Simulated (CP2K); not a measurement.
# PM3 run of BSiH4SO (SMILES [SiH3]O[B]S)

Aim: the vertical ionisation energy of BSiH4SO at PM3, from 2 runs. 

The results are computed with CP2K 2026.2.

4 further runs of the same task are left out: 3 that didn't finish, 1 set aside as unsound or not needed.

## Step 1: Starting point

BSiH4SO: 8 atoms, total charge 0, spin state doublet. As SMILES, `[SiH3]O[B]S`. The shape is that of a PBE0-D4/def2-TZVP optimisation. This is one conformer, not always the lowest.

Bond lengths: Si1–O2 1.664 Å, O2–B3 1.334 Å, B3–S4 1.796 Å, Si1–H5 1.479 Å, Si1–H6 1.482 Å, Si1–H7 1.482 Å, S4–H8 1.341 Å. Angles: Si1–O2–B3 130.9°, O2–B3–S4 123.3°, O2–Si1–H5 106.1°, O2–Si1–H6 109.6°, O2–Si1–H7 109.5°, B3–S4–H8 95.3°, H5–Si1–H6 110.6°, H5–Si1–H7 110.6°, H6–Si1–H7 110.2°.

## Step 2: The energy at PM3

Contents of job.inp:

```
&GLOBAL
   PROJECT job
   RUN_TYPE ENERGY
   PRINT_LEVEL MEDIUM
&END

&FORCE_EVAL
   METHOD QUICKSTEP
   &DFT
      CHARGE 0
      MULTIPLICITY 2
      UKS T
      &QS
         METHOD PM3
         EPS_DEFAULT 1.0E-10
         &SE
            &COULOMB
               CUTOFF [angstrom] 50
               RC_RANGE [angstrom] 0
            &END
            &EXCHANGE
               CUTOFF [angstrom] 50
               RC_RANGE [angstrom] 0
            &END
         &END
      &END
      &POISSON
         PERIODIC NONE
         POISSON_SOLVER ANALYTIC
      &END
      &SCF
         SCF_GUESS ATOMIC
         EPS_SCF 1.0E-07
         MAX_SCF 30
         &OT ON
            MINIMIZER CG
            PRECONDITIONER FULL_ALL
         &END
         &OUTER_SCF
            EPS_SCF 1.0E-07
            MAX_SCF 10
         &END
      &END
      &PRINT
         &MOMENTS
            PERIODIC F
            REFERENCE COM
            MAX_MOMENT 1
         &END
         &MO_CUBES
            NLUMO 1
            NHOMO -1
            WRITE_CUBE F
         &END
         &HIRSHFELD OFF
         &END
      &END
   &END
   &SUBSYS
      &CELL
         ABC [angstrom] 14.2 15.6 12.4
         PERIODIC NONE
      &END
      &COORD
         UNIT bohr
         Si    -1.6945174     2.3098122     0.3728430
         O      0.6173735     0.4336921    -0.6392943
         B      1.1525440    -1.9685277    -0.0956201
         S      3.7802081    -3.6430140    -1.4412941
         H     -1.2647937     4.7938572    -0.8356369
         H     -1.5694175     2.5341227     3.1620787
         H     -4.1683579     1.2504318    -0.4042124
         H      3.3213826    -5.8184667    -0.2241215
      &END
      &TOPOLOGY
         &CENTER_COORDINATES
         &END
      &END
   &END
&END
```

Run with:

```console
OMP_NUM_THREADS=1 cp2k.psmp -i job.inp -o job.out
```

The log of the run:

```text
CP2K| version string:                                       CP2K version 2026.2
[...]
 GLOBAL| Method name                                                        CP2K
[...]
 GLOBAL| Run type                                                         ENERGY
[...]
                             - Atoms:                                          8
[...]
                             - Spherical basis functions:                     20
[...]
 Number of electrons:                                                         12
[...]
     1 OT CG       0.15E+00    0.0     0.15795983       -21.1851096320 -2.12E+01
[...]
    23 OT CG       0.99E+00    0.0     0.00000005       -24.7169301897 -3.84E-12
  *** SCF run converged in    23 steps ***
  Core-core repulsion energy [eV]:                           1069.73884124356346
  Core Hamiltonian energy [eV]:                             -1047.64201406605071
  Two-electron integral energy [eV]:                        -1389.35740465192885
  Electronic energy [eV]:                                   -1742.32071639201513
  Total energy [eV]:                                         -672.58187514845167
  Atomic reference energy [eV]:                               670.07154465858514
  Heat of formation [kcal/mol]:                               -57.88960092202316
[...]
 SE_DIPOLE| Moment [Debye]          3.09594771      -1.00079945      -1.96851038
 SE_DIPOLE| Derivative [a.u.]       0.00000000       0.00000000       0.00000000
 *** WARNING in qs_scf_post_se.F:140 :: Printing of MO cube files not ***
 *** implemented for Semi-Empirical method.                           ***
 ENERGY| Total FORCE_EVAL ( QS ) energy [hartree]            -24.716930189730139
[...]
```

Run time: 1.6 s. Hardware: 1 thread of Intel Xeon 6975P-C (Granite Rapids), shared host; peak memory 0.19 GiB.

## Step 3: The singlet cation at the same level

Contents of calc.inp:

```
&GLOBAL
  PROJECT calc
  RUN_TYPE ENERGY
  PRINT_LEVEL MEDIUM
&END GLOBAL

&FORCE_EVAL
  METHOD Quickstep
  &DFT
    CHARGE 1
    &QS
      METHOD PM3
      EPS_DEFAULT 1.0E-10
      &SE
        &COULOMB
          CUTOFF [angstrom] 50
          RC_RANGE [angstrom] 0
        &END COULOMB
        &EXCHANGE
          CUTOFF [angstrom] 50
          RC_RANGE [angstrom] 0
        &END EXCHANGE
      &END SE
    &END QS
    &POISSON
      PERIODIC NONE
      POISSON_SOLVER ANALYTIC
    &END POISSON
    &SCF
      SCF_GUESS ATOMIC
      EPS_SCF 1.0E-07
      MAX_SCF 80
      ADDED_MOS 8
      &DIAGONALIZATION
        ALGORITHM STANDARD
      &END DIAGONALIZATION
      &MIXING
        METHOD DIRECT_P_MIXING
        ALPHA 0.4
      &END MIXING
    &END SCF
    &PRINT
      &MOMENTS
        PERIODIC F
        REFERENCE COM
        MAX_MOMENT 1
      &END MOMENTS
      &MO ON
        ENERGIES T
        OCCUPATION_NUMBERS T
        NDIGITS 6
        &EACH
          QS_SCF 0
        &END EACH
        ADD_LAST NUMERIC
      &END MO
      &HIRSHFELD OFF
      &END HIRSHFELD
    &END PRINT
  &END DFT
  &SUBSYS
    &CELL
      ABC 14.2 15.6 12.4
      PERIODIC NONE
    &END CELL
    &COORD
      UNIT bohr
      Si    -1.6945174     2.3098122     0.3728430
      O      0.6173735     0.4336921    -0.6392943
      B      1.1525440    -1.9685277    -0.0956201
      S      3.7802081    -3.6430140    -1.4412941
      H     -1.2647937     4.7938572    -0.8356369
      H     -1.5694175     2.5341227     3.1620787
      H     -4.1683579     1.2504318    -0.4042124
      H      3.3213826    -5.8184667    -0.2241215
    &END COORD
    &TOPOLOGY
      &CENTER_COORDINATES
      &END CENTER_COORDINATES
    &END TOPOLOGY
  &END SUBSYS
&END FORCE_EVAL
```

Run with:

```console
OMP_NUM_THREADS=1 cp2k.psmp -i calc.inp -o calc.out
```

The log of the run:

```text
CP2K| version string:                                       CP2K version 2026.2
[...]
 GLOBAL| Method name                                                        CP2K
[...]
 GLOBAL| Run type                                                         ENERGY
[...]
                             - Atoms:                                          8
[...]
                             - Spherical basis functions:                     20
[...]
 Number of electrons:                                                         22
[...]
     1 P_Mix/Diag. 0.40E+00    0.0     0.79993938       -20.0635374984 -2.01E+01
[...]
    23 DIIS/Diag.  0.44E-07    0.0     0.00000005       -24.4380986836 -4.26E-14
  *** SCF run converged in    23 steps ***
  Core-core repulsion energy [eV]:                           1069.73884124356346
  Core Hamiltonian energy [eV]:                             -1018.08179567756190
  Two-electron integral energy [eV]:                        -1433.30305914215660
  Electronic energy [eV]:                                   -1734.73332524864009
  Total energy [eV]:                                         -664.99448400507674
  Atomic reference energy [eV]:                               670.07154465858514
  Heat of formation [kcal/mol]:                               117.07980932189420
[...]
 SE_DIPOLE| Moment [Debye]          2.57906298       2.29004366      -2.88250671
 SE_DIPOLE| Derivative [a.u.]       0.00000000       0.00000000       0.00000000
 ENERGY| Total FORCE_EVAL ( QS ) energy [hartree]            -24.438098683645350
[...]
```

Wall time 0.84 s (1 thread of Intel Xeon 6975P-C (Granite Rapids), shared host); peak memory 0.19 GiB.

## Step 4: Summary of results

Level: PM3.

```
                                          quantity           value
                     doublet BSiH4SO: total energy    -24.71693 Eh
                    doublet BSiH4SO: dipole moment          3.80 D
                doublet BSiH4SO: heat of formation  -57.9 kcal/mol
                      singlet cation: total energy    -24.43810 Eh
                       singlet cation: HOMO energy       -14.66 eV
                       singlet cation: LUMO energy        -6.83 eV
                     singlet cation: HOMO–LUMO gap         7.83 eV
                 singlet cation: heat of formation  117.1 kcal/mol
vertical ionisation energy (to the singlet cation)        7.587 eV
```

In words: Removing an electron at fixed nuclei costs 7.59 eV (175 kcal/mol). Only the singlet of the ionised species was computed; a triplet could lie lower.
